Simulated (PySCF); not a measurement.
# C₃H₂F₄Si: core binding energies at several levels of theory, part 3 of 4

PySCF 2.14.0. Atoms count from 0. The steps go on from the part before.

### Step 6. Core holes by ΔSCF: HF, X2C

The job: settings as JSON, then the geometry in Å.

```
{"job": {"kind": "xps", "xc": "HF"}, "charge": 0, "multiplicity": 1}
C      2.629613    -0.193686     0.197975
C      1.486628     0.221524     0.207168
Si    -0.228389     0.811931     0.235471
F     -0.428735     2.014941    -0.826814
C     -1.377912    -0.622855    -0.331027
F     -2.657753    -0.227405    -0.370437
F     -1.300273    -1.647277     0.531601
F     -1.060365    -1.087658    -1.542881
H      3.641466    -0.560926     0.188283
H     -0.653497     1.270714     1.576261
```

With the program's defaults for keys left out, this is: delta-SCF UKS HF, pcX-2 on the ionised atom, pcseg-1 elsewhere, spin-free X2C.

Standard output:

```text
ground state, core basis on atom 0 (C), 157 functions
  cycle   1  E = -802.02358980  |g| = 9.84e-01
  cycle   2  E = -802.18315061  |g| = 5.94e-01
  cycle   3  E = -802.24304194  |g| = 7.96e-02
  cycle   4  E = -802.24512329  |g| = 2.48e-02
  cycle   5  E = -802.24532684  |g| = 8.21e-03
  cycle   6  E = -802.24534634  |g| = 2.82e-03
  cycle   7  E = -802.24534972  |g| = 8.16e-04
  cycle   8  E = -802.24535012  |g| = 3.23e-04
  E(ground) = -802.24535012 Eh
hole in C 1s of atom 0
  cycle   1  E = -790.95386256  |g| = 1.48e+00
  cycle   2  E = -791.17547082  |g| = 9.85e-01
  cycle   3  E = -791.49696679  |g| = 2.22e-01
  cycle   4  E = -791.51881006  |g| = 5.56e-02
  cycle   5  E = -791.52141312  |g| = 2.98e-02
  cycle   6  E = -791.52377326  |g| = 2.83e-02
  cycle   7  E = -791.52650345  |g| = 2.70e-02
  cycle   8  E = -791.53384177  |g| = 2.20e-02
  cycle   9  E = -791.53666762  |g| = 1.79e-02
  cycle  10  E = -791.53672318  |g| = 1.42e-02
  cycle  11  E = -791.53780013  |g| = 1.22e-03
  cycle  12  E = -791.53780821  |g| = 3.24e-04
  E(ion) = -791.53780821 Eh   <S^2> = 1.3229   hole on atom = 1.000   binding energy = 291.367 eV
ground state, core basis on atom 1 (C), 157 functions
  cycle   1  E = -802.24762175  |g| = 2.84e-02
  cycle   2  E = -802.24770934  |g| = 9.69e-03
  cycle   3  E = -802.24772603  |g| = 5.92e-03
  cycle   4  E = -802.24773431  |g| = 3.68e-04
  E(ground) = -802.24773431 Eh
hole in C 1s of atom 1
  cycle   1  E = -790.98896559  |g| = 1.49e+00
  cycle   2  E = -791.22238757  |g| = 9.57e-01
  cycle   3  E = -791.52732040  |g| = 2.17e-01
  cycle   4  E = -791.54740043  |g| = 4.87e-02
  cycle   5  E = -791.54943377  |g| = 2.61e-02
  cycle   6  E = -791.55145474  |g| = 2.40e-02
  cycle   7  E = -791.55395563  |g| = 2.19e-02
  cycle   8  E = -791.55917704  |g| = 1.64e-02
  cycle   9  E = -791.56070264  |g| = 5.73e-03
  cycle  10  E = -791.56060605  |g| = 5.94e-03
  cycle  11  E = -791.56076176  |g| = 8.03e-04
  cycle  12  E = -791.56076178  |g| = 5.66e-04
  cycle  13  E = -791.56076260  |g| = 2.77e-04
  E(ion) = -791.56076260 Eh   <S^2> = 1.1948   hole on atom = 1.000   binding energy = 290.807 eV
ground state, core basis on atom 2 (Si), 168 functions
  cycle   1  E = -802.32125715  |g| = 7.88e-02
  cycle   2  E = -802.32166490  |g| = 1.02e-02
  cycle   3  E = -802.32168764  |g| = 3.48e-03
  cycle   4  E = -802.32169074  |g| = 1.24e-03
  cycle   5  E = -802.32169125  |g| = 5.20e-04
  cycle   6  E = -802.32169135  |g| = 1.29e-04
  E(ground) = -802.32169135 Eh
hole in Si 1s of atom 2
  cycle   1  E = -733.28600612  |g| = 4.32e+00
  cycle   2  E = -734.19564969  |g| = 1.02e+00
  cycle   3  E = -734.30340502  |g| = 1.90e-01
  cycle   4  E = -734.31515471  |g| = 8.78e-02
  cycle   5  E = -734.31868737  |g| = 1.09e-02
  cycle   6  E = -734.31877468  |g| = 4.62e-03
  cycle   7  E = -734.31879931  |g| = 2.08e-03
  cycle   8  E = -734.31880572  |g| = 1.17e-03
  cycle   9  E = -734.31880905  |g| = 7.15e-04
  cycle  10  E = -734.31881121  |g| = 5.38e-04
  cycle  11  E = -734.31881256  |g| = 5.02e-04
  cycle  12  E = -734.31881365  |g| = 4.89e-04
  E(ion) = -734.31881365 Eh   <S^2> = 0.7542   hole on atom = 1.000   binding energy = 1850.453 eV
hole in Si 2p of atom 2
  cycle   1  E = -798.00216878  |g| = 1.21e+00
  cycle   2  E = -798.25852269  |g| = 4.39e-01
  cycle   3  E = -798.30267507  |g| = 1.14e-01
  cycle   4  E = -798.30810190  |g| = 3.17e-02
  cycle   5  E = -798.30868676  |g| = 8.49e-03
  cycle   6  E = -798.30875618  |g| = 4.32e-03
  cycle   7  E = -798.30878279  |g| = 2.08e-03
  cycle   8  E = -798.30878896  |g| = 1.03e-03
  cycle   9  E = -798.30879105  |g| = 4.02e-04
  E(ion) = -798.30879105 Eh   <S^2> = 0.7560   hole on atom = 1.002   binding energy = 109.197 eV
  2p3/2 = 108.981 eV   2p1/2 = 109.576 eV
ground state, core basis on atom 3 (F), 157 functions
  cycle   1  E = -802.29908650  |g| = 4.04e-02
  cycle   2  E = -802.29921703  |g| = 1.02e-02
  cycle   3  E = -802.29923004  |g| = 5.06e-03
  cycle   4  E = -802.29923391  |g| = 6.51e-04
  cycle   5  E = -802.29923411  |g| = 2.74e-04
  E(ground) = -802.29923411 Eh
hole in F 1s of atom 3
  cycle   1  E = -775.96683992  |g| = 2.56e+00
  cycle   2  E = -776.64274926  |g| = 1.16e+00
  cycle   3  E = -776.85677980  |g| = 7.70e-02
  cycle   4  E = -776.85827007  |g| = 2.06e-02
  cycle   5  E = -776.85846048  |g| = 1.25e-02
  cycle   6  E = -776.85855647  |g| = 3.72e-03
  cycle   7  E = -776.85856957  |g| = 1.03e-03
  cycle   8  E = -776.85857112  |g| = 5.91e-04
  cycle   9  E = -776.85857206  |g| = 3.65e-04
  E(ion) = -776.85857206 Eh   <S^2> = 0.7607   hole on atom = 1.000   binding energy = 692.276 eV
ground state, core basis on atom 4 (C), 157 functions
  cycle   1  E = -802.25819691  |g| = 7.98e-02
  cycle   2  E = -802.25883214  |g| = 4.67e-02
  cycle   3  E = -802.25916144  |g| = 4.74e-03
  cycle   4  E = -802.25916621  |g| = 1.11e-03
  cycle   5  E = -802.25916653  |g| = 4.79e-04
  E(ground) = -802.25916653 Eh
hole in C 1s of atom 4
  cycle   1  E = -790.75611624  |g| = 1.48e+00
  cycle   2  E = -791.04007266  |g| = 9.10e-01
  cycle   3  E = -791.27401470  |g| = 1.98e-01
  cycle   4  E = -791.28762926  |g| = 4.67e-02
  cycle   5  E = -791.28897038  |g| = 2.17e-02
  cycle   6  E = -791.28967879  |g| = 1.53e-02
  cycle   7  E = -791.29010579  |g| = 1.06e-02
  cycle   8  E = -791.29044351  |g| = 3.89e-03
  cycle   9  E = -791.29048977  |g| = 1.18e-03
  cycle  10  E = -791.29049178  |g| = 6.83e-04
  cycle  11  E = -791.29049258  |g| = 3.47e-04
  E(ion) = -791.29049258 Eh   <S^2> = 0.8091   hole on atom = 1.000   binding energy = 298.473 eV
ground state, core basis on atom 5 (F), 157 functions
  cycle   1  E = -802.29702064  |g| = 4.12e-02
  cycle   2  E = -802.29713255  |g| = 1.05e-02
  cycle   3  E = -802.29714651  |g| = 5.22e-03
  cycle   4  E = -802.29715043  |g| = 7.03e-04
  cycle   5  E = -802.29715068  |g| = 2.24e-04
  E(ground) = -802.29715068 Eh
hole in F 1s of atom 5
  cycle   1  E = -775.92868606  |g| = 2.56e+00
  cycle   2  E = -776.58961371  |g| = 1.17e+00
  cycle   3  E = -776.81202808  |g| = 9.38e-02
  cycle   4  E = -776.81430157  |g| = 2.89e-02
  cycle   5  E = -776.81463075  |g| = 1.27e-02
  cycle   6  E = -776.81474181  |g| = 3.96e-03
  cycle   7  E = -776.81475624  |g| = 1.37e-03
  cycle   8  E = -776.81475865  |g| = 6.49e-04
  cycle   9  E = -776.81475936  |g| = 3.71e-04
  E(ion) = -776.81475936 Eh   <S^2> = 0.7619   hole on atom = 1.000   binding energy = 693.411 eV
```

It took 48 s on 1 thread of Arm Neoverse V1, shared host; peak memory 0.64 GiB.

The holes in one table. −ε is the ground-state orbital energy:

| hole | stands for | environment | ΔSCF (eV; 2p as the shell's mean) | −ε (eV) | ⟨S²⟩ |
| --- | --- | --- | --- | --- | --- |
| C1s on C0 | C0 | terminal alkyne carbon | 291.37 (doubtful) | 307.3 | 1.323 |
| C1s on C1 | C1 | alkyne carbon | 290.81 (doubtful) | 306.4 | 1.195 |
| Si1s on Si2 | Si2 | silicon bonded to 2 C, F, H | 1850.45 | 1878.6 | 0.754 |
| Si2p on Si2 | Si2 | silicon bonded to 2 C, F, H | 109.18 | 117.5 | 0.756 |
| F1s on F3 | F3 | fluorine bonded to Si | 692.28 | 716.5 | 0.761 |
| C1s on C4 | C4 | CF3 carbon | 298.47 | 313.0 | 0.809 |
| F1s on F5 | F5, F6, F7 | fluorine of a CF3 group | 693.41 | 717.5 | 0.762 |

Each hole run stands for the others of its class of like atoms.

Doubtful: the ion did not converge, its hole moved, or its ⟨S²⟩ is well above 0.75.

With the spin-orbit splitting: Si2 2p3/2 108.98, 2p1/2 109.58 eV. The table gives each 2p level as the mean over the whole 2p shell (two parts 2p3/2, one part 2p1/2), which differs a little from the single hole in the log.

### Step 7. X-ray photoelectron lines: SCAN, X2C

The job, as its differences from that of step 6:

```diff
@@ -1,2 +1,2 @@
-{"job": {"kind": "xps", "xc": "HF"}, "charge": 0, "multiplicity": 1}
+{"job": {"kind": "xps", "basis": "pcX-1"}, "charge": 0, "multiplicity": 1}
 C      2.629613    -0.193686     0.197975
```

With the program's defaults for keys left out, this is: delta-SCF UKS SCAN, pcX-1 on the ionised atom, pcseg-1 elsewhere, spin-free X2C.

Standard output:

```text
ground state, core basis on atom 0 (C), 136 functions
  cycle   1  E = -804.91038445  |g| = 9.25e-01
  cycle   2  E = -804.58400268  |g| = 1.68e+00
  cycle   3  E = -805.06096899  |g| = 1.42e-01
  cycle   4  E = -805.06472268  |g| = 6.17e-02
  cycle   5  E = -805.06538260  |g| = 2.18e-02
  cycle   6  E = -805.06545542  |g| = 9.62e-03
  cycle   7  E = -805.06547137  |g| = 5.83e-03
  cycle   8  E = -805.06547715  |g| = 7.69e-04
  cycle   9  E = -805.06547957  |g| = 4.05e-04
  E(ground) = -805.08680655 Eh
hole in C 1s of atom 0
  cycle   1  E = -793.77625398  |g| = 1.50e+00
  cycle   2  E = -790.29763738  |g| = 2.63e+00
  cycle   3  E = -793.96560162  |g| = 8.79e-01
  cycle   4  E = -794.05961372  |g| = 7.79e-01
  cycle   5  E = -794.30151445  |g| = 3.09e-01
  cycle   6  E = -794.34309840  |g| = 7.42e-02
  cycle   7  E = -794.34613373  |g| = 3.69e-02
  cycle   8  E = -794.34689570  |g| = 1.38e-02
  cycle   9  E = -794.34728710  |g| = 9.19e-03
  cycle  10  E = -794.34750091  |g| = 7.46e-03
  cycle  11  E = -794.34760138  |g| = 4.39e-03
  cycle  12  E = -794.34763031  |g| = 1.44e-03
  cycle  13  E = -794.34763295  |g| = 1.07e-03
  cycle  14  E = -794.34763303  |g| = 5.31e-04
  cycle  15  E = -794.34763231  |g| = 8.33e-05
  E(ion) = -794.36883198 Eh   <S^2> = 0.8701   hole on atom = 1.000   binding energy = 291.651 eV
ground state, core basis on atom 1 (C), 136 functions
  cycle   1  E = -805.06347934  |g| = 6.27e-02
  cycle   2  E = -805.05613156  |g| = 1.76e-01
  cycle   3  E = -805.06436873  |g| = 1.04e-02
  cycle   4  E = -805.06439991  |g| = 3.87e-03
  cycle   5  E = -805.06440554  |g| = 1.27e-03
  cycle   6  E = -805.06440461  |g| = 2.88e-04
  E(ground) = -805.08564625 Eh
hole in C 1s of atom 1
  cycle   1  E = -793.79637933  |g| = 1.50e+00
  cycle   2  E = -792.66751941  |g| = 1.98e+00
  cycle   3  E = -794.16070826  |g| = 6.73e-01
  cycle   4  E = -794.29085066  |g| = 3.62e-01
  cycle   5  E = -794.35030040  |g| = 1.32e-01
  cycle   6  E = -794.36061429  |g| = 3.91e-02
  cycle   7  E = -794.36145393  |g| = 1.92e-02
  cycle   8  E = -794.36183367  |g| = 1.13e-02
  cycle   9  E = -794.36220148  |g| = 6.88e-03
  cycle  10  E = -794.36233360  |g| = 3.59e-03
  cycle  11  E = -794.36234678  |g| = 3.12e-03
  cycle  12  E = -794.36235298  |g| = 9.31e-04
  cycle  13  E = -794.36235440  |g| = 2.25e-04
  E(ion) = -794.38340428 Eh   <S^2> = 0.8531   hole on atom = 1.000   binding energy = 291.223 eV
ground state, core basis on atom 2 (Si), 148 functions
  cycle   1  E = -805.16119884  |g| = 1.86e-01
  cycle   2  E = -805.15859867  |g| = 1.12e-01
  cycle   3  E = -805.15228534  |g| = 1.85e-01
  cycle   4  E = -805.16166930  |g| = 2.19e-02
  cycle   5  E = -805.16176137  |g| = 7.66e-03
  cycle   6  E = -805.16176932  |g| = 1.11e-03
  cycle   7  E = -805.16176940  |g| = 2.43e-04
  E(ground) = -805.14033874 Eh
hole in Si 1s of atom 2
  cycle   1  E = -736.15183620  |g| = 4.35e+00
  cycle   2  E = -735.74449830  |g| = 2.32e+00
  cycle   3  E = -735.94582805  |g| = 1.47e+00
  cycle   4  E = -736.93562190  |g| = 6.99e-01
  cycle   5  E = -737.14478676  |g| = 2.99e-01
  cycle   6  E = -737.19171252  |g| = 8.70e-02
  cycle   7  E = -737.19436930  |g| = 3.34e-02
  cycle   8  E = -737.19477282  |g| = 1.05e-02
  cycle   9  E = -737.19481576  |g| = 5.56e-03
  cycle  10  E = -737.19482581  |g| = 1.60e-03
  cycle  11  E = -737.19482603  |g| = 6.29e-04
  cycle  12  E = -737.19482771  |g| = 2.53e-04
  E(ion) = -737.18516005 Eh   <S^2> = 0.7522   hole on atom = 1.000   binding energy = 1849.155 eV
hole in Si 2p of atom 2
  cycle   1  E = -800.81070812  |g| = 1.23e+00
  cycle   2  E = -800.30396119  |g| = 1.35e+00
  cycle   3  E = -800.77133924  |g| = 7.91e-01
  cycle   4  E = -801.08431266  |g| = 2.70e-01
  cycle   5  E = -801.11542515  |g| = 1.10e-01
  cycle   6  E = -801.12112790  |g| = 3.67e-02
  cycle   7  E = -801.12171802  |g| = 1.20e-02
  cycle   8  E = -801.12177102  |g| = 3.68e-03
  cycle   9  E = -801.12177762  |g| = 1.90e-03
  cycle  10  E = -801.12177770  |g| = 5.68e-04
  cycle  11  E = -801.12177861  |g| = 2.58e-04
  E(ion) = -801.11424826 Eh   <S^2> = 0.7513   hole on atom = 1.003   binding energy = 109.556 eV
  2p3/2 = 109.292 eV   2p1/2 = 109.916 eV
ground state, core basis on atom 3 (F), 136 functions
  cycle   1  E = -805.06088448  |g| = 4.86e-02
  cycle   2  E = -805.06014330  |g| = 6.24e-02
  cycle   3  E = -805.06073817  |g| = 4.29e-02
  cycle   4  E = -805.06122363  |g| = 8.11e-03
  cycle   5  E = -805.06123856  |g| = 2.43e-03
  cycle   6  E = -805.06123973  |g| = 5.05e-04
  cycle   7  E = -805.06124057  |g| = 1.23e-04
  E(ground) = -805.08485037 Eh
hole in F 1s of atom 3
  cycle   1  E = -778.70088117  |g| = 2.57e+00
  cycle   2  E = -778.50522220  |g| = 2.14e+00
  cycle   3  E = -779.38413403  |g| = 6.08e-01
  cycle   4  E = -779.30404122  |g| = 6.62e-01
  cycle   5  E = -779.57249315  |g| = 1.21e-01
  cycle   6  E = -779.57942013  |g| = 5.56e-02
  cycle   7  E = -779.58062005  |g| = 1.74e-02
  cycle   8  E = -779.58072608  |g| = 4.72e-03
  cycle   9  E = -779.58073691  |g| = 1.29e-03
  cycle  10  E = -779.58073750  |g| = 6.96e-04
  cycle  11  E = -779.58073859  |g| = 3.47e-04
  E(ion) = -779.61177221 Eh   <S^2> = 0.7563   hole on atom = 1.000   binding energy = 693.158 eV
ground state, core basis on atom 4 (C), 136 functions
  cycle   1  E = -805.05901568  |g| = 4.94e-02
  cycle   2  E = -805.05837695  |g| = 7.77e-02
  cycle   3  E = -805.05938767  |g| = 9.82e-03
  cycle   4  E = -805.05938613  |g| = 8.70e-03
  cycle   5  E = -805.05940382  |g| = 3.52e-03
  cycle   6  E = -805.05940896  |g| = 4.14e-04
  E(ground) = -805.07946377 Eh
hole in C 1s of atom 4
  cycle   1  E = -793.57058420  |g| = 1.50e+00
  cycle   2  E = -785.80946091  |g| = 3.42e+00
  cycle   3  E = -792.95983524  |g| = 1.44e+00
  cycle   4  E = -794.03135243  |g| = 4.59e-01
  cycle   5  E = -794.03635835  |g| = 4.65e-01
  cycle   6  E = -794.10338471  |g| = 1.43e-01
  cycle   7  E = -794.10957612  |g| = 6.05e-02
  cycle   8  E = -794.11066852  |g| = 4.18e-02
  cycle   9  E = -794.11154391  |g| = 6.86e-03
  cycle  10  E = -794.11157106  |g| = 1.91e-03
  cycle  11  E = -794.11157464  |g| = 1.22e-03
  cycle  12  E = -794.11157469  |g| = 9.34e-04
  cycle  13  E = -794.11157508  |g| = 1.93e-04
  E(ion) = -794.13542846 Eh   <S^2> = 0.7716   hole on atom = 1.000   binding energy = 297.802 eV
ground state, core basis on atom 5 (F), 136 functions
  cycle   1  E = -805.06120603  |g| = 4.91e-02
  cycle   2  E = -805.06085346  |g| = 5.83e-02
  cycle   3  E = -805.06153352  |g| = 1.43e-02
  cycle   4  E = -805.06154800  |g| = 8.73e-03
  cycle   5  E = -805.06155938  |g| = 4.75e-03
  cycle   6  E = -805.06156679  |g| = 3.04e-04
  E(ground) = -805.08379481 Eh
hole in F 1s of atom 5
  cycle   1  E = -778.66972552  |g| = 2.57e+00
  cycle   2  E = -776.95448784  |g| = 2.58e+00
  cycle   3  E = -778.24211528  |g| = 1.42e+00
  cycle   4  E = -779.47960324  |g| = 3.66e-01
  cycle   5  E = -779.37777563  |g| = 5.39e-01
  cycle   6  E = -779.53559848  |g| = 1.20e-01
  cycle   7  E = -779.54246911  |g| = 2.53e-02
  cycle   8  E = -779.54265626  |g| = 1.17e-02
  cycle   9  E = -779.54270247  |g| = 3.59e-03
  cycle  10  E = -779.54270682  |g| = 1.38e-03
  cycle  11  E = -779.54270782  |g| = 7.50e-04
  cycle  12  E = -779.54270892  |g| = 2.42e-04
  E(ion) = -779.57251754 Eh   <S^2> = 0.7570   hole on atom = 1.000   binding energy = 694.197 eV
```

It took 39 s on 1 thread of Arm Neoverse V1, shared host; peak memory 0.54 GiB.

Binding energies by hole, beside the orbital energy of the ground state; the difference holds orbital relaxation and, for a density functional, its self-interaction error:

| hole | stands for | environment | ΔSCF (eV; 2p as the shell's mean) | −ε (eV) | ⟨S²⟩ |
| --- | --- | --- | --- | --- | --- |
| C1s on C0 | C0 | terminal alkyne carbon | 291.65 (doubtful) | 274.8 | 0.870 |
| C1s on C1 | C1 | alkyne carbon | 291.22 (doubtful) | 274.2 | 0.853 |
| Si1s on Si2 | Si2 | silicon bonded to 2 C, F, H | 1849.15 | 1795.7 | 0.752 |
| Si2p on Si2 | Si2 | silicon bonded to 2 C, F, H | 109.50 | 98.4 | 0.751 |
| F1s on F3 | F3 | fluorine bonded to Si | 693.16 | 666.8 | 0.756 |
| C1s on C4 | C4 | CF3 carbon | 297.80 | 280.2 | 0.772 |
| F1s on F5 | F5, F6, F7 | fluorine of a CF3 group | 694.20 | 667.7 | 0.757 |

Each hole run stands for the others of its class of like atoms.

Doubtful: the ion did not converge, its hole moved, or its ⟨S²⟩ is well above 0.75.

With the spin-orbit splitting: Si2 2p3/2 109.29, 2p1/2 109.92 eV. The table gives each 2p level as the mean over the whole 2p shell (two parts 2p3/2, one part 2p1/2), which differs a little from the single hole in the log.

[end of part 3 of 4]
